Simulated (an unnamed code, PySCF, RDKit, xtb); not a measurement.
# Solving Si2H6O2, step by step

Given the formula Si2H6O2 and nothing else, which arrangement of the atoms is the most stable in the gas at 298.15 K, and what are its properties?

The funnel: GFN2-xTB relaxations, single points with a density functional, relaxations at B3LYP/6-31G*, harmonic vibrations, and a last energy at a higher level. All values are calculated.

7 further runs of the same task are left out: 7 set aside as unsound or not needed.

## Step 1: Possible bonding patterns

A program enumerates the bonding patterns with one Lewis structure each (two rings at most, one unusual centre or charged pair), with their diastereomers. O–O, O–halogen and N–halogen bonds and N–N–N chains are not drawn. That gives 8 candidates.

| label | SMILES | spin |
| --- | --- | --- |
| c039 | O[SiH2][OH+][SiH2-] | singlet |
| c051 | O[SiH2][SiH-][OH2+] | singlet |
| c343 | O[SiH-][OH+][SiH3] | singlet |
| c492 | O[SiH](O)[SiH3] | singlet |
| c631 | O[Si-]([OH2+])[SiH3] | singlet |
| c730 | O[SiH2]O[SiH3] | singlet |
| c939 | O[SiH2][SiH2]O | singlet |
| c945 | [OH2+][SiH-]O[SiH3] | singlet |

Candidates are built by distance geometry, with a force field where one applies, in up to four conformers (letters a to d). 4 starts with atoms placed at random are added, to find patterns that the rules miss.

## Step 2: First filter: tight binding

All 17 starts are relaxed the same way. One of them, c243 (atoms placed at random), in full:

Input file start.xyz:

```xyz
10
c243
O      0.732140    -1.799930     0.866600
O      0.314070    -1.745050    -1.599330
Si    -0.419200    -0.803860     0.013680
Si     0.407680     1.428600    -0.262640
H      1.416820    -0.004370     0.668530
H     -0.853320    -1.538660    -1.195970
H     -0.817360     1.097910     0.193190
H     -0.080470     1.904650     1.207450
H      0.923150     0.984200    -1.413880
H     -1.132720     2.275230     0.430060
```

Run with:

```sh
$ xtb start.xyz --gfn 2 --opt
```

Log, cut to the lines that bear on the results:

```text
* xtb version 6.7.1
[...]
          :  # basis functions                  34          :
[...]
          :  # electrons                        26          :
[...]
          :  Hamiltonian                  GFN2-xTB          :
[...]
          :  net charge                          0          :
          :  unpaired electrons                  0          :
[...]
   *** convergence criteria satisfied after 22 iterations ***
[...]
   *** GEOMETRY OPTIMIZATION CONVERGED AFTER 30 ITERATIONS ***
[...]
   *** convergence criteria satisfied after 3 iterations ***
[...]
         ::                     SUMMARY                     ::
         :::::::::::::::::::::::::::::::::::::::::::::::::::::
         :: total energy             -14.711717632279 Eh    ::
         :: gradient norm              0.000634933651 Eh/a0 ::
         :: HOMO-LUMO gap              4.313904820932 eV    ::
         ::.................................................::
         :: SCC energy               -14.844638939247 Eh    ::
         :: -> isotropic ES            0.065488449124 Eh    ::
         :: -> anisotropic ES          0.017456110669 Eh    ::
         :: -> anisotropic XC         -0.000706903543 Eh    ::
         :: -> dispersion             -0.005916466997 Eh    ::
         :: repulsion energy           0.132921306968 Eh    ::
         :: add. restraining           0.000000000000 Eh    ::
         :: total charge              -0.000000000000 e     ::
         :::::::::::::::::::::::::::::::::::::::::::::::::::::
[...]
        13        2.0000           -0.3913109             -10.6481 (HOMO)
        14                         -0.2327778              -6.3342 (LUMO)
[...]
     #   Z          covCN         q      C6AA      α(0)
     1   8          0.771    -0.403    21.770     6.253
     2   8          1.576    -0.469    22.288     6.371
     3  14          2.494     0.479   176.544    29.097
     4  14          3.700     0.412    99.372    19.092
     5   1          0.917    -0.116     6.160     3.882
     6   1          0.808     0.295     0.735     1.346
     7   1          0.797     0.003     3.061     2.749
     8   1          0.916    -0.114     6.079     3.856
     9   1          0.916    -0.092     5.284     3.595
    10   1          0.797     0.004     3.054     2.747
[...]
     #   Z sym  total        # sym  WBO       # sym  WBO       # sym  WBO
 ---------------------------------------------------------------------------
     1   8      2.285 --     3      2.143
     2   8      2.203 --     3      1.208     6      0.885
     3  14      4.262 --     1      2.143     2      1.208     4      0.805
     4  14      3.625 --     5      0.900     8      0.899     9      0.896
                             3      0.805
     5   1      0.987 --     4      0.900
     6   1      0.913 --     2      0.885
     7   1      1.000 --    10      0.988
     8   1      0.987 --     4      0.899
     9   1      0.992 --     4      0.896
    10   1      1.000 --     7      0.988
 ---------------------------------------------------------------------------
[...]
molecular dipole:
                 x           y           z       tot (Debye)
 q only:       -0.038       0.604      -0.493
   full:       -0.105       0.894      -0.936       3.301
molecular quadrupole (traceless):
[...]
          | TOTAL ENERGY              -14.711717632279 Eh   |
          | GRADIENT NORM               0.000634933651 Eh/α |
          | HOMO-LUMO GAP               4.313904820932 eV   |
           -------------------------------------------------
[...]
```

## Step 3: Distinct minima at GFN2-xTB

17 of the 17 relaxations converged; 1 ended on a minimum already found. 16 distinct structures remain:

| label | start | SMILES after | spin | energy (kcal/mol) | note |
| --- | --- | --- | --- | --- | --- |
| c730a | drawn | O[SiH2]O[SiH3] | singlet | 0.0 |  |
| c939b | drawn | O[SiH2][SiH2]O | singlet | 45.7 |  |
| c939a | drawn | O[SiH2][SiH2]O | singlet | 48.0 |  |
| c492a | drawn | O[SiH](O)[SiH3] | singlet | 49.8 |  |
| c243 | random | O=[Si](O)[SiH3].[H][H] | singlet | 65.2 | fell apart |
| c945a | drawn | [OH2].[SiH][O][SiH3] ‡ | singlet | 75.7 | fell apart |
| c343a | drawn | [OH][SiH3].[OH][SiH] ‡ | singlet | 76.0 | fell apart |
| c343b | drawn and random | [OH][SiH3].[OH][SiH] ‡ | singlet | 78.5 | fell apart |
| c039c | drawn | [OH][SiH2]1[OH][SiH2]1 ‡ | singlet | 79.1 |  |
| c039a | drawn | [OH][SiH2]1[OH][SiH2]1 ‡ | singlet | 79.2 |  |
| c039b | drawn | [OH][SiH2][OH].[SiH2] ‡ | singlet | 83.7 | loosely bound |
| c292 | random | [H][H].[OH][SiH].[O][SiH2] ‡ | singlet | 90.8 | fell apart |
| c051a | drawn | [OH2].[OH][SiH2][SiH] ‡ | singlet | 113.4 | fell apart |
| c051b | drawn | [OH2].[OH][SiH2][SiH] ‡ | singlet | 113.4 | fell apart |
| c631a | drawn | [OH2].[OH][Si][SiH3] ‡ | singlet | 115.0 | fell apart |
| c237 | random | [H][H].[OH2].[OH][Si][SiH] ‡ | singlet | 169.7 | fell apart |

‡ marks the bonded skeleton alone, with all bonds drawn single: no Lewis structure was assigned that passes a check against the bond lengths.

## Step 4: Second filter: single points

A choice of the minima (the low ones first, few conformers of a pattern, up to a cap) and the lowest that fell apart get a single point at r2SCAN-D4/def2-SVP on the tight-binding geometry, and one at HF/STO-3G for comparison. The lowest singlets are also tried as triplets at the same geometry (label ending in t). The first, c730a:

Input file input.yaml:

```yaml
crystal:
  periodic: [false, false, false]
  atoms:
    - {symbol: O, position_ang: [3.182668, 1.221890, -1.493968]}
    - {symbol: O, position_ang: [0.988255, 0.752205, -0.106724]}
    - {symbol: Si, position_ang: [2.530374, 0.297658, -0.336738]}
    - {symbol: Si, position_ang: [-0.434082, 0.844783, 0.653687]}
    - {symbol: H, position_ang: [2.706713, 1.440935, -2.290615]}
    - {symbol: H, position_ang: [3.327033, 0.605600, 0.836831]}
    - {symbol: H, position_ang: [2.478571, -1.107706, -0.728072]}
    - {symbol: H, position_ang: [-1.014825, -0.496986, 0.691003]}
    - {symbol: H, position_ang: [-0.204080, 1.355642, 2.003747]}
    - {symbol: H, position_ang: [-1.215412, 1.764929, -0.169199]}
basis:
  gaussian: {orbitals: def2-SVP}
hamiltonian: {xc: {name: r2SCAN}, dispersion: d4}
scf: {lower_state_search: "off"}
```

Run with:

```sh
$ dft run input.yaml --threads 1 --pin off --max-ram 2610MiB --events-out events.jsonl --progress --plain --runs-dir runs
```

Log, cut to the lines that bear on the results:

```text
Warning: RAYON_NUM_THREADS=1 ignored (pool sized by the plan → 1); use --threads N
Functional definition: r2SCAN
  name "r2SCAN"
[...]
1026 factors; their error is unknown
[...]
mean field -19938.14848782 eV, -732.7134423648 hartree, gradient 2.6e-6 eV, S^2 0.000000; 0 other end points of the search recorded, 0 dependent functions left out
reference -19938.14849885 eV, -732.7134427703 hartree; 25, 25 occupied and 69, 69 virtual orbitals, 1026 factors
Total energy: -19938.19563649 eV, -732.7151750465 hartree
Checks for a lower state left out: stability, starts, cluster_reference, orbital_swaps, neighbouring_geometries, increment
```

It took 2.4 s on 1 thread of Arm Neoverse V2, shared host.

Relative energies in kcal/mol, each column from its lowest structure that stays in one piece:

| label | SMILES | spin | GFN2-xTB | HF/STO-3G | r2SCAN-D4/def2-SVP |
| --- | --- | --- | --- | --- | --- |
| c730a | O[SiH2]O[SiH3] | singlet | 0.0 | 0.0 | 0.0 |
| c492a | O[SiH](O)[SiH3] | singlet | 49.8 | 11.4 | 22.5 |
| c939a | O[SiH2][SiH2]O | singlet | 48.0 | 18.2 | 32.2 |
| c939b | O[SiH2][SiH2]O | singlet | 45.7 | 20.2 | 33.7 |
| c243 | O=[Si](O)[SiH3].[H][H] | singlet | 65.2 | 92.2 | 63.3 |
| c939at | O[SiH2][SiH2]O | triplet | – | – | 150.5 |
| c492at | O[SiH](O)[SiH3] | triplet | – | – | 155.9 |
| c730at | O[SiH2]O[SiH3] | triplet | – | – | 162.6 |

## Step 5: Refinement at B3LYP/6-31G*

3 candidates are relaxed at B3LYP/6-31G* (chosen among the lowest in one piece). The first, c730a:

input.yaml, as its differences from that of step 4:

```diff
@@ -14,4 +14,9 @@
 basis:
-  gaussian: {orbitals: def2-SVP}
-hamiltonian: {xc: {name: r2SCAN}, dispersion: d4}
-scf: {lower_state_search: "off"}
+  gaussian:
+    orbitals: 6-31G_st_-spherical.json
+hamiltonian:
+  xc: {name: B3LYP}
+scf:
+  lower_state_search: off
+relax:
+  f_tol: 0.003
```

The basis set 6-31G* is read from a file made from the Basis Set Exchange's data (not shown).

Run with:

```sh
$ dft run input.yaml --threads 1 --pin off --max-ram 2610MiB --events-out events.jsonl --progress --plain --runs-dir runs
```

Log, cut to the lines that bear on the results:

```text
Warning: RAYON_NUM_THREADS=1 ignored (pool sized by the plan → 1); use --threads N
[...]
Functional definition: B3LYP
  name "B3LYP"
[...]
822 factors; integrals over basis functions are off by at most 6.4e-4 eV
[...]
mean field -19949.77156512 eV, -733.1405825772 hartree, gradient 1.9e-6 eV, S^2 0.000000; 0 other end points of the search recorded, 0 dependent functions left out
[...]
reference -19949.77183035 eV, -733.1405923243 hartree; 25, 25 occupied and 51, 51 virtual orbitals, 822 factors
relax step   1: F+E_penalty+E_count = -19949.77156512 eV  Δ(F+E_penalty+E_count) = +0.000e0 eV  max|allowed force component| = 1.039e0 eV/Å  Δτ_max = 0.0000 Å  (14 SCF iters, accepted)
[...]
relax step   8: F+E_penalty+E_count = -19949.95131879 eV  Δ(F+E_penalty+E_count) = -2.129e-3 eV  max|allowed force component| = 3.516e-2 eV/Å  Δτ_max = 0.1000 Å  (18 SCF iters, accepted)
[...]
Atom 1 at     0.906019     0.119398    -0.102591 Å, force    -0.000494     0.000346    -0.000743 eV/Å
Atom 2 at     2.533183     0.231647    -0.354744 Å, force     0.001078    -0.000309     0.000273 eV/Å
Atom 3 at    -0.411260     0.818798     0.617523 Å, force     0.000136     0.000858     0.001706 eV/Å
Atom 4 at     2.664611     1.487627    -2.236192 Å, force     0.000922     0.000697     0.002087 eV/Å
Atom 5 at     3.237763     0.476157     0.923398 Å, force     0.000126    -0.000154    -0.000289 eV/Å
Atom 6 at     2.933517    -1.052081    -0.983002 Å, force     0.000253    -0.000290     0.000217 eV/Å
Atom 7 at    -1.371886    -0.251516     0.985851 Å, force    -0.000302     0.000119    -0.000617 eV/Å
Atom 8 at    -0.017660     1.564597     1.844175 Å, force    -0.000095    -0.000033     0.000319 eV/Å
Atom 9 at    -1.074013     1.760317    -0.323590 Å, force    -0.000432    -0.000729    -0.000513 eV/Å
Dipole moment:    -0.114384    -0.038016    -0.193298 e Å
Checks for a lower state left out: stability, starts, cluster_reference, orbital_swaps, neighbouring_geometries, increment
```

Run time: 66 s. Hardware: 1 thread of Arm Neoverse V2, shared host.

Energy change by step (eV): 0.0000, -0.1482, -0.1649, -0.1713, -0.1748, -0.1728, -0.1776, -0.1798, -0.1826, -0.0532, -0.1855, -0.1883, -0.1890, -0.1895, -0.1895, -0.1919, -0.1928, -0.1931, -0.1933, -0.1934, -0.1934, -0.1935, -0.1935, -0.1936, -0.1936, -0.1936, -0.1936, -0.1936, -0.1937, -0.1937.

After the run. Bond lengths: O1–Si3 1.659 Å, O2–Si3 1.650 Å, O2–Si4 1.656 Å, O1–H5 0.968 Å, Si3–H6 1.480 Å, Si3–H7 1.484 Å, Si4–H8 1.485 Å, Si4–H9 1.489 Å, Si4–H10 1.487 Å. Some angles: O1–Si3–O2 112.7°, Si3–O2–Si4 145.3°, O1–Si3–H6 104.5°, O1–Si3–H7 111.3°, O2–Si3–H6 110.4°, O2–Si3–H7 105.8°, Si3–O1–H5 116.7°, O2–Si4–H8 108.5°, O2–Si4–H9 111.1°, O2–Si4–H10 110.3°.

## Step 6: The relaxed candidates

| label | spin | r2SCAN-D4/def2-SVP (kcal/mol) | B3LYP/6-31G*, relaxed (kcal/mol) | time |
| --- | --- | --- | --- | --- |
| c730a | singlet | 0.0 | 0.0 | 66 s |
| c492a | singlet | 22.5 | 25.8 | 25 s |
| c939a | singlet | 32.2 | 34.5 | 31 s |

c730a: Bond lengths: O1–Si3 1.659 Å, O2–Si3 1.650 Å, O2–Si4 1.656 Å, O1–H5 0.968 Å, Si3–H6 1.480 Å, Si3–H7 1.484 Å, Si4–H8 1.485 Å, Si4–H9 1.489 Å, Si4–H10 1.487 Å. Some angles: O1–Si3–O2 112.7°, Si3–O2–Si4 145.3°, O1–Si3–H6 104.5°, O1–Si3–H7 111.3°, O2–Si3–H6 110.4°, O2–Si3–H7 105.8°, Si3–O1–H5 116.7°, O2–Si4–H8 108.5°, O2–Si4–H9 111.1°, O2–Si4–H10 110.3°.

c492a: Bond lengths: O1–Si3 1.669 Å, O2–Si3 1.670 Å, Si3–Si4 2.347 Å, O1–H5 0.969 Å, Si3–H6 1.487 Å, O2–H7 0.968 Å, Si4–H8 1.491 Å, Si4–H9 1.489 Å, Si4–H10 1.490 Å. Some angles: O1–Si3–O2 113.0°, O1–Si3–Si4 104.6°, O2–Si3–Si4 112.8°, O1–Si3–H6 111.3°, O2–Si3–H6 102.4°, Si4–Si3–H6 113.0°, Si3–O1–H5 115.9°, Si3–O2–H7 116.0°, Si3–Si4–H8 110.9°, Si3–Si4–H9 111.4°.

c939a: Bond lengths: O1–Si3 1.676 Å, O2–Si4 1.681 Å, Si3–Si4 2.349 Å, O1–H5 0.968 Å, Si3–H6 1.487 Å, Si3–H7 1.495 Å, Si4–H8 1.496 Å, Si4–H9 1.497 Å, O2–H10 0.968 Å. Some angles: O1–Si3–Si4 111.5°, O2–Si4–Si3 104.9°, O1–Si3–H6 105.8°, O1–Si3–H7 112.1°, Si4–Si3–H6 110.1°, Si4–Si3–H7 109.3°, Si3–O1–H5 115.0°, O2–Si4–H8 110.8°, O2–Si4–H9 112.0°, Si3–Si4–H8 111.7°.

## Step 7: Are they minima? Harmonic frequencies

The lowest few in one piece go on as finalists. Harmonic vibrations at B3LYP/6-31G* test each finalist and give the zero-point energy and the thermal terms. The first, c730a:

Input file input.yaml:

```yaml
crystal:
  periodic: [false, false, false]
  atoms:
    - {symbol: O, position_ang: [2.944942, 1.524004, -1.310877]}
    - {symbol: O, position_ang: [0.906019, 0.119398, -0.102591]}
    - {symbol: Si, position_ang: [2.533183, 0.231647, -0.354744]}
    - {symbol: Si, position_ang: [-0.411260, 0.818798, 0.617523]}
    - {symbol: H, position_ang: [2.664611, 1.487627, -2.236192]}
    - {symbol: H, position_ang: [3.237763, 0.476157, 0.923398]}
    - {symbol: H, position_ang: [2.933517, -1.052081, -0.983002]}
    - {symbol: H, position_ang: [-1.371886, -0.251516, 0.985851]}
    - {symbol: H, position_ang: [-0.017660, 1.564597, 1.844175]}
    - {symbol: H, position_ang: [-1.074013, 1.760317, -0.323590]}
basis:
  gaussian:
    orbitals: 6-31G_st_-spherical.json
hamiltonian:
  xc: {name: B3LYP}
scf:
  lower_state_search: off
phonons: {}
```

The basis set 6-31G* is read from a file made from the Basis Set Exchange's data (not shown).

Run with:

```sh
$ dft run input.yaml --threads 1 --pin off --max-ram 2610MiB --events-out events.jsonl --progress --plain --runs-dir runs
```

Log, cut to the lines that bear on the results:

```text
Warning: RAYON_NUM_THREADS=1 ignored (pool sized by the plan → 1); use --threads N
[... 2 set-up lines as earlier in the session ...]
[...]
822 factors; integrals over basis functions are off by at most 6.2e-4 eV
[...]
mean field -19949.96519700 eV, -733.1476984176 hartree, gradient 2.1e-6 eV, S^2 0.000000; 0 other end points of the search recorded, 0 dependent functions left out
[...]
reference -19949.96546312 eV, -733.1477081976 hartree; 25, 25 occupied and 51, 51 virtual orbitals, 822 factors
[...]
822 factors; integrals over basis functions are off by at most 6.2e-4 eV
mean field -19949.96516656 eV, -733.1476972990 hartree, gradient 1.3e-6 eV, S^2 0.000000; 0 other end points of the search recorded, 0 dependent functions left out
[...]
reference -19949.96543267 eV, -733.1477070785 hartree; 25, 25 occupied and 51, 51 virtual orbitals, 822 factors
[...]
822 factors; integrals over basis functions are off by at most 6.2e-4 eV
[...]
Atom 3 at    -0.411260     0.818798     0.617523 Å, force    -0.000205     0.000710     0.002018 eV/Å
Atom 4 at     2.664611     1.487627    -2.236192 Å, force     0.000899     0.000679     0.002098 eV/Å
Atom 5 at     3.237763     0.476157     0.923398 Å, force     0.000207    -0.000122    -0.000297 eV/Å
Atom 6 at     2.933517    -1.052081    -0.983002 Å, force     0.000297    -0.000292     0.000231 eV/Å
Atom 7 at    -1.371886    -0.251516     0.985851 Å, force    -0.000291     0.000132    -0.000639 eV/Å
Atom 8 at    -0.017660     1.564597     1.844175 Å, force     0.000089    -0.000058     0.000172 eV/Å
Atom 9 at    -1.074013     1.760317    -0.323590 Å, force    -0.000348    -0.000722    -0.000636 eV/Å
Dipole moment:    -0.114379    -0.038013    -0.193295 e Å
Vibrations: 35.43 54.17 85.17 255.54 347.75 591.42 653.40 732.59 737.11 787.13 860.46 914.69 952.91 961.13 966.65 988.71 1028.17 1105.54 2246.40 2253.75 2265.75 2270.73 2296.54 3799.76 cm⁻¹, zero-point energy 1.685620 eV
Checks for a lower state left out: stability, starts, cluster_reference, orbital_swaps, neighbouring_geometries, increment
```

Wall time 1.9 min (1 thread of Arm Neoverse V2, shared host).

## Step 8: Thermal terms of the finalists

At 298.15 K and 1 atm, ideal gas, rigid rotor and harmonic oscillator:

| label | SMILES | spin | point group | lowest mode (cm⁻¹) | zero-point (kcal/mol) | G − E (kcal/mol) |
| --- | --- | --- | --- | --- | --- | --- |
| c730a | O[SiH2]O[SiH3] | singlet | C1 | 35 | 38.9 | 18.1 |
| c492a | O[SiH](O)[SiH3] | singlet | C1 | 96 | 39.2 | 19.4 |
| c939a | O[SiH2][SiH2]O | singlet | C1 | 29 | 39.3 | 18.8 |

Chiral structures get −RT ln 2 for their mirror image.

## Step 9: Last filter: a higher level

Each finalist gets a single point at CCSD(T)/def2-SVP + MP2/def2-TZVPP - MP2/def2-SVP.

c730a, CCSD(T)/def2-SVP:

input.yaml, as its differences from that of step 7:

```diff
@@ -14,8 +14,3 @@
 basis:
-  gaussian:
-    orbitals: 6-31G_st_-spherical.json
-hamiltonian:
-  xc: {name: B3LYP}
-scf:
-  lower_state_search: off
-phonons: {}
+  gaussian: {orbitals: def2-SVP}
+correlation: {method: ccsd_t, frozen_orbitals: {H: 0, O: 1, Si: 5}}
```

Run with:

```sh
$ dft run input.yaml --threads 1 --pin off --max-ram 2610MiB --events-out events.jsonl --progress --plain --runs-dir runs
```

Log, cut to the lines that bear on the results:

```text
Warning: RAYON_NUM_THREADS=1 ignored (pool sized by the plan → 1); use --threads N
Functional definition: HF
  name "HF"
[...]
894 factors; integrals over basis functions are off by at most 1.1e-3 eV
[...]
mean field -19889.11309737 eV, -730.9114250032 hartree, gradient 1.6e-6 eV, S^2 0.000000; 0 other end points of the search recorded, 0 dependent functions left out
12 core orbitals not correlated: weight in the atoms' cores, before any rotation towards them, 1.000 or more for the frozen orbitals, at most 0.000 for the correlated occupied ones
reference -19889.11309737 eV, -730.9114250032 hartree; 13, 13 occupied and 69, 69 virtual orbitals, 894 factors
second order -15.46933304 eV of doubles, -0.00000000 eV of singles
cycle   1  -16.10669282 eV  change   -6.4e-1 eV  update   9.6e-2
[...]
cycle   9  -16.67048683 eV  change   -8.2e-6 eV  update   1.1e-5
perturbative correction -0.34164124 eV, -0.0125550840 hartree
Total energy: -19906.12522544 eV, -731.5366091785 hartree
```

Run time: 6.3 s. Hardware: 1 thread of Arm Neoverse V2, shared host.

## Step 10: c730a at MP2/def2-TZVPP

Input file input.yaml:

```yaml
crystal:
  periodic: [false, false, false]
  atoms:
    - symbol: O
      position_ang: [2.944942, 1.524004, -1.310877]
    - symbol: O
      position_ang: [0.906019, 0.119398, -0.102591]
    - symbol: Si
      position_ang: [2.533183, 0.231647, -0.354744]
    - symbol: Si
      position_ang: [-0.411260, 0.818798, 0.617523]
    - symbol: H
      position_ang: [2.664611, 1.487627, -2.236192]
    - symbol: H
      position_ang: [3.237763, 0.476157, 0.923398]
    - symbol: H
      position_ang: [2.933517, -1.052081, -0.983002]
    - symbol: H
      position_ang: [-1.371886, -0.251516, 0.985851]
    - symbol: H
      position_ang: [-0.017660, 1.564597, 1.844175]
    - symbol: H
      position_ang: [-1.074013, 1.760317, -0.323590]
basis:
  gaussian: {orbitals: def2-TZVPP}
correlation: {method: mp2, frozen_orbitals: {H: 0, O: 1, Si: 5}}
```

Run with:

```sh
$ dft run input.yaml --threads 1 --pin off --max-ram 2610MiB --events-out events.jsonl --progress --plain --runs-dir runs
```

Log:

```text
Warning: RAYON_NUM_THREADS=1 ignored (pool sized by the plan → 1); use --threads N
[... 2 set-up lines as earlier in the session ...]
  exchange = exact_x
  correlation = 0
1341 factors; integrals over basis functions are off by at most 1.1e-3 eV
mean field evaluation 1: about -19895.6284 eV, gradient 4.8e1 eV
mean field evaluation 2: about -19895.8843 eV, gradient 4.9e1 eV
mean field evaluation 4: about -19900.3417 eV, gradient 3.4e0 eV
mean field evaluation 8: about -19900.4005 eV, gradient 2.7e-1 eV
mean field -19900.40071028 eV, -731.3262371268 hartree, gradient 2.7e-6 eV, S^2 0.000000; 0 other end points of the search recorded, 0 dependent functions left out
12 core orbitals not correlated: weight in the atoms' cores, before any rotation towards them, 1.000 or more for the frozen orbitals, at most 0.000 for the correlated occupied ones
reference -19900.40071028 eV, -731.3262371268 hartree; 13, 13 occupied and 205, 205 virtual orbitals, 1341 factors
second order -19.76844421 eV of doubles, -0.00000000 eV of singles
Total energy: -19920.16915449 eV, -732.0527140520 hartree
```

Run time: 6 s. Hardware: 1 thread of Arm Neoverse V2, shared host.

(Continued in part 2 of 2.)
